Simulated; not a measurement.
# EuCl3 (ReO3 type): the equilibrium volume, part 2 of 2

At what volume is EuCl3 (ReO3 type) free of pressure? The start comes from a prototype table, not from a measured structure.

DFT PBE, scalar-relativistic, plane waves, PAW. The steps go on from the part before.

### Step 4. Volume 39.827 Å³/atom

input.yaml

```yaml
crystal:
  lattice:
    - [5.4209993825, 0.0, 0.0]
    - [0.0, 5.4209993825, 0.0]
    - [0.0, 0.0, 5.4209993825]
  atoms:
    - { symbol: Eu, position: [0.0, 0.0, 0.0], spin: 6.87 }
    - { symbol: Cl, position: [0.5, 0.0, 0.0] }
    - { symbol: Cl, position: [0.0, 0.0, 0.5] }
    - { symbol: Cl, position: [0.0, 0.5, 0.0] }
basis:
  ecutwfc: 420
  ecutrho_ratio: 4
kpoints:
  mp_grid: { grid: [6, 6, 6] }
hamiltonian:
  xc: pbe
scf:
  occupations: { method: gaussian, width: 0.05 }
output:
  forces: true
  stress: true
  eigenvalues: true
  populations: true
magnetization:
  spin_polarized: true
```

On the command line:

```sh
> dft run input.yaml --threads 2 --pin off --max-ram 2662MiB --backend cpu --events-out ev --progress --plain --runs-dir out
```

What it wrote:

```text
Warning: RAYON_NUM_THREADS=2 ignored (pool sized by the plan → 2); use --threads N
Eu: projections on atomic orbitals take those of the free atom [Kr 4d10] 4f7 5s2 5p6 5d0 6s2, of charge +0.00 (hamiltonian.pseudopotentials.projection_atoms); the dataset's partial waves leave at most 1.0e-3 of an orbital's norm unspanned inside its sphere
Engine: dft, aarch64-unknown-linux-gnu
Pseudopotentials: kind: paw
Pseudopotential: Eu, paw, valence charge 17, recommended cutoff 420 eV (normal), Eu.paw
Pseudopotential: Cl, paw, valence charge 7, recommended cutoff 420 eV (normal), Cl.paw
Functional definition: PBE
  parameter kappa = 0.804
  parameter beta = 0.06672455060314922
  exchange = pbe_x(kappa = kappa, mu = beta*pi^2/3)
  correlation = pbe_c(beta = beta)
Crystal: 4 atoms, lattice volume = 159.308 Å³
Basis set: ecut = 420 eV, 3119 PW (Γ), exchange–correlation on 80×80×80 points (8 copies of the dense FFT grid, shifted against one another)
Bands: 27, of which v1, the nominal top of the filled ones, is band 19 counted from 1 (18 counted from 0)
Symmetry: 48 space group operations
Space group: Pm-3m (ITA 221), of the structure as read, at distance tolerance 5.4e-5 Å
Magnetic group: BNS 221.92 (UNI 1594), of the structure as read, at distance tolerance 5.4e-5 Å
k-points: 20 of 216
Non-local potential: Eu, projectors of the file, l = 0: 3, l = 1: 2, l = 2: 2, l = 3: 3
Non-local potential: Cl, projectors of the file, l = 0: 2, l = 1: 2, l = 2: 2
PAW form: soft (Blöchl's): semilocal exchange-correlation on the pseudo side does not see the compensation charge
PAW one-centre angular grid: Eu, 590 points (default); XC on 64 Gauss nodes
PAW one-centre angular grid: Cl, 110 points (default); XC on 64 Gauss nodes
Initial density: superposition of atomic densities (chi_scale 0.1, normalization cell)
Starting moments: Σ|m| = 6.87 μB on 1 of 4 sites
Initial wavefunctions: pseudopotential atomic-orbital guess
Functional: x = pbe(κ = 0.804, μ = 0.2195149727645171), c = pbe(β = 0.06672455060314922)
SCF iter   1: F=—  HF=-12012.739058 eV  |F-HF|=—  |Δ(HF+E_count)|=         —  Δρ=1.59e-2 (↑1.38e-2 ↓1.59e-2)  dr2=1.64e0  dr2_m=1.17e-1  M=6.000 μB ∫|m|=6.477 μB  β_m=0.30  ethr=3.10e-3  ⟨swp⟩=6.6  Hψ=4523  notcnv=0
Mixer restart at iter 1: flushing history
preconditioner: auto → none  [metal: Δε(μ)=0.031 eV  Ē_g=10.952 eV  σ=0.050 eV  W_gap=0.34  n_scr=26 (ndim 8)  ℏωp=17.7 eV  f_vac=0.249  D(μ)=8.14/eV (n_scr^D=80)  sad-step TF]
SCF iter   2: F=—  HF=-12012.606483 eV  |F-HF|=—  |Δ(HF+E_count)|=   1.33e-1  Δρ=1.12e-2 (↑9.78e-3 ↓1.12e-2)  dr2=7.83e-1  dr2_m=6.33e-2  M=6.000 μB ∫|m|=6.511 μB  β_m=0.63  ethr=3.10e-3  ⟨swp⟩=1.7  Hψ=1466  notcnv=0  defer=21
SCF iter   3: F=—  HF=-12012.591010 eV  |F-HF|=—  |Δ(HF+E_count)|=   1.55e-2  Δρ=1.84e-3 (↑1.84e-3 ↓1.63e-3)  dr2=2.17e-2  dr2_m=1.62e-4  M=6.000 μB ∫|m|=6.546 μB  β_m=0.63  ethr=2.06e-3  ⟨swp⟩=2.5  Hψ=1890  notcnv=0  defer=79
SCF iter   4: F=—  HF=-12012.588231 eV  |F-HF|=—  |Δ(HF+E_count)|=         —  Δρ=3.08e-3 (↑3.08e-3 ↓6.04e-4)  dr2=1.66e-2  dr2_m=3.26e-3  M=6.000 μB ∫|m|=6.604 μB  β_m=0.63  ethr=5.72e-5  ⟨swp⟩=3.0  Hψ=2487  notcnv=0  defer=79
Mixer restart at iter 4: flushing history
SCF iter   5: F=—  HF=-12012.610505 eV  |F-HF|=—  |Δ(HF+E_count)|=   2.23e-2  Δρ=1.32e-3 (↑1.32e-3 ↓5.77e-4)  dr2=5.79e-3  dr2_m=3.07e-4  M=6.000 μB ∫|m|=6.582 μB  β_m=0.52  ethr=4.36e-5  ⟨swp⟩=3.0  Hψ=2396  notcnv=0  defer=80
SCF iter   6: F=—  HF=-12012.604939 eV  |F-HF|=—  |Δ(HF+E_count)|=   5.57e-3  Δρ=1.14e-3 (↑1.14e-3 ↓1.88e-4)  dr2=1.91e-3  dr2_m=5.19e-4  M=6.000 μB ∫|m|=6.611 μB  β_m=0.68  ethr=1.52e-5  ⟨swp⟩=2.6  Hψ=2230  notcnv=0  defer=80
SCF iter   7: F=—  HF=-12012.610530 eV  |F-HF|=—  |Δ(HF+E_count)|=   5.59e-3  Δρ=6.25e-4 (↑6.25e-4 ↓1.23e-4)  dr2=4.97e-4  dr2_m=1.56e-4  M=6.000 μB ∫|m|=6.627 μB  β_m=0.70  ethr=5.02e-6  ⟨swp⟩=2.5  Hψ=2055  notcnv=0  defer=80
SCF iter   8: F=—  HF=-12012.611591 eV  |F-HF|=—  |Δ(HF+E_count)|=   1.06e-3  Δρ=2.61e-4 (↑2.61e-4 ↓2.76e-5)  dr2=1.23e-4  dr2_m=2.51e-5  M=6.000 μB ∫|m|=6.635 μB  β_m=0.73  ethr=1.31e-6  ⟨swp⟩=2.0  Hψ=2014  notcnv=0  defer=80
SCF iter   9: F=—  HF=-12012.611802 eV  |F-HF|=—  |Δ(HF+E_count)|=   2.11e-4  Δρ=4.96e-5 (↑4.96e-5 ↓9.09e-6)  dr2=3.08e-6  dr2_m=1.01e-6  M=6.000 μB ∫|m|=6.639 μB  β_m=0.79  ethr=3.24e-7  ⟨swp⟩=2.8  Hψ=2038  notcnv=0  defer=80
SCF iter  10: F=—  HF=-12012.611332 eV  |F-HF|=—  |Δ(HF+E_count)|=   4.70e-4  Δρ=4.91e-6 (↑4.91e-6 ↓3.99e-6)  dr2=2.40e-8  dr2_m=2.01e-8  M=6.000 μB ∫|m|=6.640 μB  β_m=0.90  ethr=8.10e-9  ⟨swp⟩=3.0  Hψ=1997  notcnv=0  defer=80
iter 11 met the thresholds in force, and the SCF goes on: an eigenvalue changes by 1.18 meV, over its tolerance of 0.50 meV (output.eigenvalues, Limitations)
SCF iter  11: F=-12012.611333 eV  HF=-12012.611333 eV  |F-HF|=3.61e-8  |Δ(HF+E_count)|=   4.17e-7  Δρ=4.48e-6 (↑4.48e-6 ↓5.90e-7)  dr2=3.75e-8  dr2_m=6.61e-9  M=6.000 μB ∫|m|=6.640 μB  β_m=0.92  ethr=6.32e-11  ⟨swp⟩=7.1  Hψ=5435  notcnv=0
iter 12 met the thresholds in force, and the SCF goes on: an eigenvalue changes by 1.22 meV, over its tolerance of 0.50 meV (output.eigenvalues, Limitations)
SCF iter  12: F=-12012.611333 eV  HF=-12012.611333 eV  |F-HF|=3.87e-8  |Δ(HF+E_count)|=  3.71e-10  Δρ=4.47e-6 (↑4.47e-6 ↓1.75e-7)  dr2=3.75e-8  dr2_m=6.82e-9  M=6.000 μB ∫|m|=6.640 μB  β_m=1.00  ethr=6.32e-11  ⟨swp⟩=2.6  Hψ=3401  notcnv=0
Mixer restart at iter 12: flushing history
SCF iter  13: F=-12012.611333 eV  HF=-12012.611333 eV  |F-HF|=1.98e-8  |Δ(HF+E_count)|=   1.63e-9  Δρ=2.77e-6 (↑2.77e-6 ↓3.24e-7)  dr2=1.70e-8  dr2_m=2.32e-9  M=6.000 μB ∫|m|=6.640 μB  ethr=6.32e-11  ⟨swp⟩=2.2  Hψ=3070  notcnv=0
SCF 1 converged in 13 iterations: F = -12012.611333 eV  dr2 = 1.70e-8
SCF converged after 13 iterations
an eigenvalue changed by more than its tolerance at an iteration that met the thresholds in force, so the SCF went on 2 times, its first undamped step at iteration 12: the last check found none over its tolerance
Magnetization: 6.0000 μB (22.0000 up, 16.0000 down)
Absolute magnetization: 6.6399 μB (∫|ρ↑−ρ↓|, with the PAW one-centre terms)
Spin contamination: 0.2108 ħ² per cell (⟨S²⟩ above its minimum at these occupations)
Per-site moments (μB) at R_I (Å): [(6.209042361071726, 1.1180811226406249), (-0.09681440885553001, 1.1180811226406249), (-0.09681440885552882, 1.1180811226406249), (-0.09681440885552836, 1.1180811226406249)]
Free energy (F): -12012.611333 eV
Harris-Foulkes:  -12012.611333 eV  (|F-HF|=1.98e-8)
Internal energy: -12012.605313 eV  (E = F + TS)
E sigma→0 (E₀):  -12012.608323 eV
Entropy (-TS):   -0.006020 eV (-1.505 meV/atom)
Fermi energy:    -0.020538 eV
--- Per-component energies (eV) ---
  E_band       = -290.770043
  E_kinetic    = 844.041395
  E_local      = -4243.879617  (includes V_loc(G=0)·N_el)
  E_nonlocal   = 530.509823
  E_hartree    = 1672.948813
  E_xc         = -504.212394
  E_vxc        = -575.799031  (∫ρ·V_xc dr)
  E_paw        = -8350.597989  (= ΣΔE_a)
  E_vpaw       = -191.533278  (= ΣTr[D̂ρ^β])
  E_aug_tail   = 0.000271  (compensation charges beyond the density's cutoff)
  E_ewald      = -1961.415615
  E_smearing   = -0.006020  (= −TS)
  E_closure    = -0.000000  (closes the sum)
  Σ components = -12012.611333   (vs F -12012.611333, Δ=0.00e0)
--- Forces (eV/Å), atoms counted from 1 ---
  atom   1  Eu    -0.00000000     0.00000000     0.00000000
  atom   2  Cl     0.00000000    -0.00000000     0.00000000
  atom   3  Cl     0.00000000    -0.00000000     0.00000000
  atom   4  Cl     0.00000000     0.00000000    -0.00000000
  max |Σ_I F_I| component: 5.29e-30 eV/Å
--- Stress (GPa, compression-positive) ---
        0.028387       0.000000       0.000000
        0.000000       0.028387       0.000000
        0.000000       0.000000       0.028387
  P = ⅓ Tr σ = 0.0284 GPa (0.284 kbar)
--- Band table (eV; the first three rows and the last of 40) ---
  k-point 0 ↑: bands = ["-40.5122", "-19.0678", "-19.0678", "-19.0678", "-13.1888", "-12.9444", "-12.9444", "-1.7169", "-1.7169", "-1.7169", "-1.0487", "-1.0487", "-1.0487", "-0.9493", "-0.9493", "-0.9493", "-0.3104", "-0.1285", "-0.1285", "-0.1285", "0.2629", "0.2629", "0.2629", "4.2979", "4.2979", "4.2979", "5.7654"]
  k-point 1 ↑: bands = ["-40.5122", "-19.0906", "-19.0676", "-19.0676", "-13.1539", "-12.9438", "-12.8890", "-1.9600", "-1.7039", "-1.7039", "-1.0853", "-1.0492", "-1.0492", "-0.9619", "-0.9584", "-0.9584", "-0.3106", "-0.1861", "-0.1861", "-0.1350", "0.0644", "0.2288", "0.2288", "4.3089", "4.5735", "4.5735", "5.8128"]
  k-point 2 ↑: bands = ["-40.5120", "-19.1351", "-19.0671", "-19.0671", "-13.1166", "-12.9427", "-12.7406", "-2.4821", "-1.6741", "-1.6741", "-1.1510", "-1.0530", "-1.0530", "-0.9874", "-0.9810", "-0.9810", "-0.3111", "-0.3077", "-0.3077", "-0.1534", "-0.1472", "0.1894", "0.1894", "4.3310", "5.1692", "5.1692", "5.8221"]
  k-point 19 ↓: bands = ["-37.7058", "-17.2332", "-17.2332", "-17.2332", "-12.5918", "-12.5918", "-12.5918", "-3.0679", "-2.5350", "-2.5350", "-1.8212", "-1.8212", "-1.8212", "-0.2726", "-0.2726", "-0.2726", "3.9492", "3.9492", "3.9492", "4.1673", "4.1673", "4.1673", "4.2495", "7.4620", "7.4620", "7.4620", "7.6528"]
--- Löwdin populations: 4 sites ---
  site symbol       q [e]    m [muB]
     0     Eu     16.3556     6.3189
     1     Cl      7.1817    -0.1181
     2     Cl      7.1817    -0.1181
     3     Cl      7.1817    -0.1181
  spilling = 0.002616 (of n_electrons = 38.000000)
```

It took 10 s on 2 threads of Arm Neoverse V2, shared host; peak memory 0.49 GiB.

In short: volume 39.827 Å³/atom, pressure 0.03 GPa, metallic, spin moments in the atoms' spheres Eu 6.21; Cl -0.10 μB.

### Step 5. Pressure against volume so far

```tsv
step	level	mesh	relaxed	volume (Å³/atom)	pressure (GPa)
2	PBE	6×6×6	nothing	41.912	-1.15
3	PBE	6×6×6	nothing	41.591	-0.99
4	PBE	6×6×6	nothing	39.827	0.03
```

The cell before and after:

| cell as typed | before | after | change |
| --- | --- | --- | --- |
| a (Å) | 5.514 | 5.421 | -1.7 % |
| b (Å) | 5.514 | 5.421 | -1.7 % |
| c (Å) | 5.514 | 5.421 | -1.7 % |
| volume (Å³/atom) | 41.912 | 39.827 | -5.0 % |
| shortest distance (Å) | 2.757 | 2.710 | -1.7 % |
| space group | Pm-3m | Pm-3m | same |

### Step 6. Results

This closing draws on all 2 parts. Changes of volume or cell count from the first structure of part 1.

```
               quantity                                                                      value
                 volume                                                             39.827 Å³/atom
               pressure                                                                   0.03 GPa
      conventional cell  a = 5.421 Å, b = 5.421 Å, c = 5.421 Å, α = 90.00°, β = 90.00°, γ = 90.00°
        gap on the mesh                                                               none (metal)
spin moments in spheres                                                       Eu 6.21; Cl -0.10 μB
```

What this shows: From the first run shown, the volume went from 41.91 to 39.83 Å³/atom (-5.0 %) in 3 runs, where the pressure is zero within 0.03 GPa. No U or exact exchange acts on the open f shell of Eu, so the metal found here may be the functional's error. Spin–orbit coupling is left out, though the cell holds Eu; it splits the 4f levels.
